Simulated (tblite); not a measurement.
# C23H46Si24: the cost of one run

Computed with tblite 0.8.0 and PySCF 2.14.0 and routines of our own; the level stands in each step. Atoms count from 0.

## 1. The system as given

93 atoms, charge 0, multiplicity 1; geometry from: force field, distance geometry or constructed start.

## 2. Geometry optimisation with GFN2-xTB

The job: settings as JSON, then the geometry in Å.

```
{"job": {"kind": "relax", "xc": "GFN2-xTB", "basis": "xTB"}, "charge": 0, "multiplicity": 1}
C     -2.713400    -2.260200    -3.075700
C     -2.721500    -2.255800     1.953500
Si    -2.713100    -2.260700     0.073400
C     -4.260500     2.195900    -0.563100
C     -2.719300    -0.479700    -0.553500
Si    -2.721600    -0.479000    -2.447400
C     -2.718200     3.083100     1.957100
Si    -2.714900     3.084100     0.073900
Si    -4.257100     2.189400     2.589300
C     -4.262600     0.410700     1.962000
Si    -4.261900     0.410300     0.070300
Si    -2.720800    -0.480500     2.589700
C      3.444200    -2.257700    -3.069100
C      0.366900    -2.259000    -3.076800
C      1.903900    -3.143300    -0.556700
Si     1.904200    -3.147800    -2.438500
C     -1.176400    -3.146500    -0.556000
Si    -1.177900    -3.151800    -2.445800
C      3.447000    -2.256600     1.962900
Si     3.450400    -2.257500     0.075100
C      0.362400    -2.254600     1.961900
Si     0.363800    -2.256900     0.072200
Si     1.909500    -3.143800     2.596300
Si    -1.181000    -3.152700     2.588200
C      0.365200     3.084000    -3.073200
C      1.900000     2.190600    -0.554400
Si     1.906800     2.193800    -2.445500
C      1.905500     0.412100    -3.072900
C      3.448200    -0.478100    -0.558900
Si     3.448700    -0.478100    -2.441400
C     -1.173200     2.192100    -0.558000
Si    -1.178700     2.192800    -2.444600
C     -1.177800     0.411600    -3.076000
C      0.366800    -0.479800    -0.553200
Si     0.365900    -0.476700    -2.448100
C      3.448100     3.083600     1.957500
Si     3.446800     3.081500     0.068300
C      0.365600     3.083900     1.957800
Si     0.365800     3.077500     0.072300
Si     1.901300     2.194900     2.590900
C      1.906000     0.409200     1.964200
Si     1.912000     0.405900     0.076100
Si     3.452500    -0.477500     2.586100
Si    -1.174200     2.191000     2.587900
C     -1.180500     0.413200     1.962800
Si    -1.178700     0.413100     0.069000
Si     0.367100    -0.478400     2.589100
H     -2.718600    -2.255800    -4.161800
H     -3.606700    -2.771900    -2.710600
H     -3.606400    -2.771600     2.325700
H     -3.895000    -2.944600    -0.404500
H     -4.253200     2.192800    -1.647200
H     -5.150200     2.704900    -0.193500
H     -3.897500     0.198700    -2.927800
H     -2.717600     4.108200     2.325200
H     -2.718800     4.442100    -0.407000
H     -5.429000     2.864600     2.107800
H     -4.257100     2.199100     4.029000
H     -5.149700    -0.103000     2.327700
H     -5.436500    -0.265300    -0.408600
H     -2.722100    -0.477600     4.031200
H      3.451500    -2.258700    -4.166000
H      4.339300    -2.771600    -2.710000
H      0.364500    -2.254900    -4.163000
H      1.911800    -4.172800    -0.191600
H      1.901200    -4.504300    -2.923500
H     -1.174400    -4.173000    -0.194800
H     -1.174300    -4.507800    -2.918900
H      4.333600    -2.777600     2.318700
H      4.620700    -2.940700    -0.401700
H      1.905100    -3.152400     4.033000
H      1.904300    -4.509800     2.112300
H     -1.174900    -3.149700     4.033900
H     -1.176400    -4.501200     2.111200
H      0.369400     4.109400    -2.714500
H      0.372000     3.079800    -4.164700
H      3.079800     2.869700    -2.924100
H      1.906700     0.413500    -4.158700
H      4.337200     0.031600    -0.197100
H      4.621400     0.195300    -2.922300
H     -2.354100     2.869400    -2.924800
H     -1.181000     0.408900    -4.162100
H      3.449500     4.107800     2.329100
H      4.333700     2.566600     2.323000
H      3.439200     4.444900    -0.406500
H      4.620300     2.408800    -0.405800
H      0.366000     4.107300     2.324000
H      0.360100     4.441500    -0.408700
H      1.906500     2.195100     4.030600
H      4.624200     0.201100     2.107500
H      3.450100    -0.473900     4.032000
H     -1.174100     2.188900     4.027100
H      0.360400    -0.474800     4.028900
```

Started as:

```console
OMP_NUM_THREADS=8 python large_run.py task.json out
```

This one command runs all jobs of the session in turn.

**Question.** How long does this first job take on 8 threads of Intel Xeon Platinum 8488C, shared host, and how much memory does it need?

About 43 s, with a peak of 0.15 GiB.
